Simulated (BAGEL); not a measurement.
# A workflow on InNH3 (SMILES [NH2][InH])

Wanted: a series of 8 runs (UHF/ANO-RCC-VDZP) of H3InN. 

The calculation is run with BAGEL 1.2.2.

### 1 The structure to begin with

InNH3 has 5 atoms, charge 0, and is taken as a doublet. SMILES: `[NH2][InH]`. One bond was lengthened or shortened from a relaxed shape.

Bond lengths: N1–In2 2.036 Å, N1–H3 1.011 Å, N1–H4 1.009 Å, In2–H5 1.497 Å. Angles: N1–In2–H5 116.4°, In2–N1–H3 120.0°, In2–N1–H4 120.8°, H3–N1–H4 109.8°.

### 2 The energy at UHF/ANO-RCC-VDZP (DKH2, density fitting with AutoAux) (run 1)

The input, job.json:

```json
{ "bagel": [

{
  "title": "molecule",
  "basis": "ano-rcc-vdzp.json",
  "df_basis": "ano-rcc-vdzp-autoaux.json",
  "angstrom": true,
  "dkh": true,
  "geometry": [
    { "atom": "N", "xyz": [   -0.376602,   -0.539079,    0.107042 ] },
    { "atom": "In", "xyz": [    0.769398,    1.143821,    0.138342 ] },
    { "atom": "H", "xyz": [   -0.924002,   -0.763379,   -0.712358 ] },
    { "atom": "H", "xyz": [   -0.059602,   -1.388179,    0.549942 ] },
    { "atom": "H", "xyz": [    0.331900,    2.262600,   -0.755100 ] }
  ]
},
{
  "title": "uhf",
  "nopen": 1
},
{
  "title": "print",
  "file": "orbitals.molden",
  "orbitals": true
}

]}
```

The basis set ANO-RCC-VDZP is read from a file made from the Basis Set Exchange's data (not shown).

On the command line:

```
$ BAGEL_NUM_THREADS=1 BAGEL job.json > job.out
```

The program printed:

```text
* using 1 threads per process

  ===============================================================
  ===============================================================

  *** Geometry ***

  { "atom" : "N", "xyz" : [     -0.711675,     -1.018712,      0.202280 ] },
  { "atom" : "In", "xyz" : [      1.453952,      2.161508,      0.261428 ] },
  { "atom" : "H", "xyz" : [     -1.746111,     -1.442577,     -1.346162 ] },
  { "atom" : "H", "xyz" : [     -0.112631,     -2.623278,      1.039240 ] },
  { "atom" : "H", "xyz" : [      0.627200,      4.275694,     -1.426932 ] },

  Number of auxiliary basis functions:      834

  Since a DF basis is specified, we compute 2- and 3-index integrals:
    o Being stored without compression. Storage requirement is 0.035 GB

  Number of basis functions:       72
  Number of electrons      :       59

    * METHOD: MOLECULE                             0.83

  *** Open-shell HF ***

  === Nuclear Repulsion ===
   134.9024277979

      * DIIS with orbital gradients will be used.

  === UHF iteration (ano-rcc-vdzp.json) ===
      0      -5933.01209612          0.05389232           0.24
      1      -5933.12667351          0.04458357           0.24
      2      -5933.19183781          0.03356362           0.24
      3      -5933.26702650          0.00154988           0.24
      4      -5933.26800595          0.00072516           0.24
      5      -5933.26828054          0.00030532           0.23
      6      -5933.26837919          0.00012123           0.23
      7      -5933.26840479          0.00004719           0.22
      8      -5933.26840918          0.00002026           0.23
      9      -5933.26841033          0.00000980           0.23
     10      -5933.26841059          0.00000652           0.23
     11      -5933.26841072          0.00000230           0.24
     12      -5933.26841074          0.00000105           0.23
     13      -5933.26841074          0.00000055           0.23
     14      -5933.26841074          0.00000027           0.23
     15      -5933.26841074          0.00000015           0.23
     16      -5933.26841074          0.00000008           0.23
     17      -5933.26841074          0.00000005           0.23
     18      -5933.26841074          0.00000003           0.23
     19      -5933.26841074          0.00000001           0.23
     20      -5933.26841074          0.00000001           0.23
    * SCF iteration converged.

    * S^2 (UHF) is 0.7538

    * Permanent dipole moment:
           (   -0.381167,    -0.054156,     0.167326) a.u.

    * METHOD: UHF                                  5.70

    * METHOD: PRINT                                0.01

  ===============================================================
```

Run time: 6.9 s. Hardware: 1 thread of Intel Xeon 6975P-C (Granite Rapids), shared host; peak memory 0.17 GiB.

### 3 Bond 5-2 at 1.761 A: a single-point energy at UHF/ANO-RCC-VDZP (DKH2, density fitting with AutoAux) (run 2)

The input, job.json:

```json
{ "bagel" : [

{
  "title" : "molecule",
  "basis" : "ano-rcc-vdzp.json",
  "df_basis" : "ano-rcc-vdzp-autoaux.json",
  "angstrom" : true,
  "dkh" : true,
  "geometry" : [
    { "atom" : "N", "xyz" : [      -0.299394,      -0.736514,       0.264712 ] },
    { "atom" : "In", "xyz" : [       0.846606,       0.946386,       0.296012 ] },
    { "atom" : "H", "xyz" : [      -0.846794,      -0.960814,      -0.554688 ] },
    { "atom" : "H", "xyz" : [       0.017606,      -1.585614,       0.707612 ] },
    { "atom" : "H", "xyz" : [       0.331900,       2.262600,      -0.755100 ] }
  ]
},

{
  "title" : "uhf",
  "nopen" : 1
},

{
  "title" : "print",
  "file" : "orbitals.molden",
  "orbitals" : true
}

]}
```

The basis set ANO-RCC-VDZP is read from a file made from the Basis Set Exchange's data (not shown).

On the command line:

```
$ BAGEL_NUM_THREADS=1 BAGEL job.json > job.out
```

The program printed:

```text
* using 1 threads per process

  ===============================================================
  ===============================================================

  *** Geometry ***

  { "atom" : "N", "xyz" : [     -0.565773,     -1.391810,      0.500233 ] },
  { "atom" : "In", "xyz" : [      1.599853,      1.788410,      0.559382 ] },
  { "atom" : "H", "xyz" : [     -1.600209,     -1.815675,     -1.048208 ] },
  { "atom" : "H", "xyz" : [      0.033271,     -2.996376,      1.337193 ] },
  { "atom" : "H", "xyz" : [      0.627200,      4.275694,     -1.426932 ] },

  Number of auxiliary basis functions:      834

  Since a DF basis is specified, we compute 2- and 3-index integrals:
    o Being stored without compression. Storage requirement is 0.035 GB

  Number of basis functions:       72
  Number of electrons      :       59

    * METHOD: MOLECULE                             0.82

  *** Open-shell HF ***

  === Nuclear Repulsion ===
   132.2076746955

      * DIIS with orbital gradients will be used.

  === UHF iteration (ano-rcc-vdzp.json) ===
      0      -5933.03334219          0.05356777           0.24
      1      -5933.14365512          0.04469433           0.24
      2      -5933.20918806          0.03381517           0.24
      3      -5933.28618468          0.00152218           0.24
      4      -5933.28719840          0.00071567           0.23
      5      -5933.28747052          0.00029980           0.23
      6      -5933.28757065          0.00012034           0.24
      7      -5933.28760271          0.00005223           0.24
      8      -5933.28761191          0.00002824           0.24
      9      -5933.28761615          0.00001708           0.23
     10      -5933.28761773          0.00001163           0.23
     11      -5933.28761857          0.00000405           0.23
     12      -5933.28761863          0.00000156           0.23
     13      -5933.28761864          0.00000072           0.23
     14      -5933.28761864          0.00000042           0.23
     15      -5933.28761864          0.00000027           0.23
     16      -5933.28761864          0.00000018           0.23
     17      -5933.28761864          0.00000012           0.23
     18      -5933.28761864          0.00000006           0.23
     19      -5933.28761864          0.00000004           0.23
     20      -5933.28761864          0.00000002           0.25
     21      -5933.28761864          0.00000001           0.30
     22      -5933.28761864          0.00000001           0.24
    * SCF iteration converged.

    * S^2 (UHF) is 0.7582

    * Permanent dipole moment:
           (   -0.450647,     0.166059,    -0.002258) a.u.

    * METHOD: UHF                                  6.31

    * METHOD: PRINT                                0.01

  ===============================================================
```

Wall time 7.5 s (1 thread of Intel Xeon 6975P-C (Granite Rapids), shared host); peak memory 0.17 GiB.

### 4 Bond 5-2 at 2.025 A: a single-point energy at UHF/ANO-RCC-VDZP (DKH2, density fitting with AutoAux) (run 3)

The input, hf.json:

```json
{ "bagel" : [

{
  "title" : "molecule",
  "basis" : "ano-rcc-vdzp.json",
  "df_basis" : "ano-rcc-vdzp-autoaux.json",
  "angstrom" : true,
  "dkh" : true,
  "geometry" : [
    { "atom" : "N", "xyz" : [      -0.222187,      -0.933950,       0.422381 ] },
    { "atom" : "In", "xyz" : [       0.923813,       0.748950,       0.453681 ] },
    { "atom" : "H", "xyz" : [      -0.769587,      -1.158250,      -0.397019 ] },
    { "atom" : "H", "xyz" : [       0.094813,      -1.783050,       0.865281 ] },
    { "atom" : "H", "xyz" : [       0.331900,       2.262600,      -0.755100 ] }
  ]
},

{ "title" : "uhf", "nopen" : 1 },

{ "title" : "print", "file" : "orbitals.molden", "orbitals" : true }

]}
```

The basis set ANO-RCC-VDZP is read from a file made from the Basis Set Exchange's data (not shown).

On the command line:

```
$ BAGEL_NUM_THREADS=1 BAGEL hf.json > hf.out
```

The program printed:

```text
* using 1 threads per process

  ===============================================================
  ===============================================================

  *** Geometry ***

  { "atom" : "N", "xyz" : [     -0.419873,     -1.764910,      0.798184 ] },
  { "atom" : "In", "xyz" : [      1.745754,      1.415310,      0.857333 ] },
  { "atom" : "H", "xyz" : [     -1.454309,     -2.188775,     -0.750257 ] },
  { "atom" : "H", "xyz" : [      0.179171,     -3.369476,      1.635144 ] },
  { "atom" : "H", "xyz" : [      0.627200,      4.275694,     -1.426932 ] },

  Number of auxiliary basis functions:      834

  Since a DF basis is specified, we compute 2- and 3-index integrals:
    o Being stored without compression. Storage requirement is 0.035 GB

  Number of basis functions:       72
  Number of electrons      :       59

    * METHOD: MOLECULE                             0.87

  *** Open-shell HF ***

  === Nuclear Repulsion ===
   130.1995635089

      * DIIS with orbital gradients will be used.

  === UHF iteration (ano-rcc-vdzp.json) ===
      0      -5933.02478215          0.05344361           0.24
      1      -5933.13102694          0.04489821           0.23
      2      -5933.19670806          0.03421151           0.24
      3      -5933.27612399          0.00149427           0.23
      4      -5933.27717654          0.00068574           0.23
      5      -5933.27742752          0.00026966           0.23
      6      -5933.27749429          0.00009911           0.24
      7      -5933.27750491          0.00003597           0.24
      8      -5933.27750706          0.00001793           0.23
      9      -5933.27750800          0.00001094           0.23
     10      -5933.27750852          0.00000860           0.23
     11      -5933.27750905          0.00000544           0.23
     12      -5933.27750938          0.00000305           0.27
     13      -5933.27750945          0.00000151           0.24
     14      -5933.27750946          0.00000072           0.23
     15      -5933.27750946          0.00000043           0.23
     16      -5933.27750946          0.00000026           0.22
     17      -5933.27750946          0.00000016           0.23
     18      -5933.27750946          0.00000011           0.29
     19      -5933.27750946          0.00000007           0.24
     20      -5933.27750946          0.00000005           0.23
     21      -5933.27750946          0.00000004           0.22
     22      -5933.27750946          0.00000002           0.22
     23      -5933.27750946          0.00000001           0.22
     24      -5933.27750946          0.00000000           0.22
    * SCF iteration converged.

    * S^2 (UHF) is 0.7833

    * Permanent dipole moment:
           (   -0.501441,     0.394516,    -0.158683) a.u.

    * METHOD: UHF                                  6.69

    * METHOD: PRINT                                0.01

  ===============================================================
```

Run time: 7.8 s. Hardware: 1 thread of Intel Xeon 6975P-C (Granite Rapids), shared host; peak memory 0.17 GiB.

Runs 4 to 7 aren't shown in full; the table further down has their settings and results.

### 5 Bond 5-2 at 4.932 A: a single-point energy at UHF/ANO-RCC-VDZP (DKH2, density fitting with AutoAux) (run 8)

The input, input.json:

```json
{ "bagel": [

{
  "title": "molecule",
  "basis": "ano-rcc-vdzp.json",
  "df_basis": "ano-rcc-vdzp-autoaux.json",
  "angstrom": "true",
  "dkh": "true",
  "geometry": [
    { "atom": "N", "xyz": [    0.627064,   -3.105670,    2.156688 ] },
    { "atom": "In", "xyz": [    1.773064,   -1.422770,    2.187988 ] },
    { "atom": "H", "xyz": [    0.079664,   -3.329970,    1.337288 ] },
    { "atom": "H", "xyz": [    0.944064,   -3.954770,    2.599588 ] },
    { "atom": "H", "xyz": [    0.331900,    2.262600,   -0.755100 ] }
  ]
},
{
  "title": "uhf",
  "nopen": 1
},
{
  "title": "print",
  "file": "orbitals.molden",
  "orbitals": "true"
}

]}
```

The basis set ANO-RCC-VDZP is read from a file made from the Basis Set Exchange's data (not shown).

On the command line:

```
$ BAGEL_NUM_THREADS=1 BAGEL input.json > input.out
```

The program printed:

```text
* using 1 threads per process

  ===============================================================
  ===============================================================

  *** Geometry ***

  { "atom" : "N", "xyz" : [      1.184979,     -5.868866,      4.075550 ] },
  { "atom" : "In", "xyz" : [      3.350605,     -2.688646,      4.134698 ] },
  { "atom" : "H", "xyz" : [      0.150543,     -6.292731,      2.527108 ] },
  { "atom" : "H", "xyz" : [      1.784022,     -7.473432,      4.912509 ] },
  { "atom" : "H", "xyz" : [      0.627200,      4.275694,     -1.426932 ] },

  Number of auxiliary basis functions:      834

  Since a DF basis is specified, we compute 2- and 3-index integrals:
    o Being stored without compression. Storage requirement is 0.035 GB

  Number of basis functions:       72
  Number of electrons      :       59

    * METHOD: MOLECULE                             0.82

  *** Open-shell HF ***

  === Nuclear Repulsion ===
   122.0837537036

      * DIIS with orbital gradients will be used.

  === UHF iteration (ano-rcc-vdzp.json) ===
      0      -5932.97448719          0.05594108           0.29
      1      -5933.08731508          0.04768273           0.30
      2      -5933.15738169          0.03676257           0.25
      3      -5933.24971374          0.00168430           0.24
      4      -5933.25046612          0.00070208           0.24
      5      -5933.25061648          0.00027311           0.23
      6      -5933.25064539          0.00009726           0.23
      7      -5933.25064852          0.00003437           0.24
      8      -5933.25064882          0.00001534           0.24
      9      -5933.25064886          0.00000777           0.24
     10      -5933.25064887          0.00000218           0.24
     11      -5933.25064887          0.00000093           0.24
     12      -5933.25064887          0.00000045           0.24
     13      -5933.25064888          0.00000018           0.24
     14      -5933.25064888          0.00000008           0.24
     15      -5933.25064888          0.00000005           0.24
     16      -5933.25064888          0.00000002           0.24
     17      -5933.25064888          0.00000001           0.24
     18      -5933.25064888          0.00000001           0.24
    * SCF iteration converged.

    * S^2 (UHF) is 0.7500

    * Permanent dipole moment:
           (   -0.183734,     0.176405,     0.200806) a.u.

    * METHOD: UHF                                  5.50

    * METHOD: PRINT                                0.01

  ===============================================================
```

Wall time 6.6 s (1 thread of Intel Xeon 6975P-C (Granite Rapids), shared host); peak memory 0.17 GiB.

### 6 Overview of the runs

```tsv
run	partner	energy (Eh)	dipole moment (D)	⟨S²⟩	wall time
1	bond 5-2 at 1.497 A	-5933.268411	1.07	0.754	6.9 s
2	bond 5-2 at 1.761 A	-5933.287619	1.22	0.758	7.5 s
3	bond 5-2 at 2.025 A	-5933.277509	1.67	0.783	7.8 s
4	bond 5-2 at 2.378 A	-5933.259135	1.55	0.881	7.8 s
5	bond 5-2 at 2.818 A	-5933.250737	1.00	0.856	7.8 s
6	bond 5-2 at 3.346 A	-5933.249917	0.85	0.775	10 s
7	bond 5-2 at 4.051 A	-5933.250508	0.83	0.751	7.5 s
8	bond 5-2 at 4.932 A	-5933.250649	0.82	0.750	6.6 s
```

### 7 Outcome

| quantity | value |
| --- | --- |
| bond 5-2 at 4.932 A: total energy | -5933.25065 Eh |
| bond 5-2 at 4.932 A: dipole moment | 0.82 D |
| bond 5-2 at 4.932 A: ⟨S²⟩ | 0.750 |

The lowest energy is that of run 2; the highest lies 1.026 eV above it. Spin contamination of the reference: run 4 ⟨S²⟩ = 0.88, run 5 ⟨S²⟩ = 0.86. All runs together took 63 s, the longest 10 s.
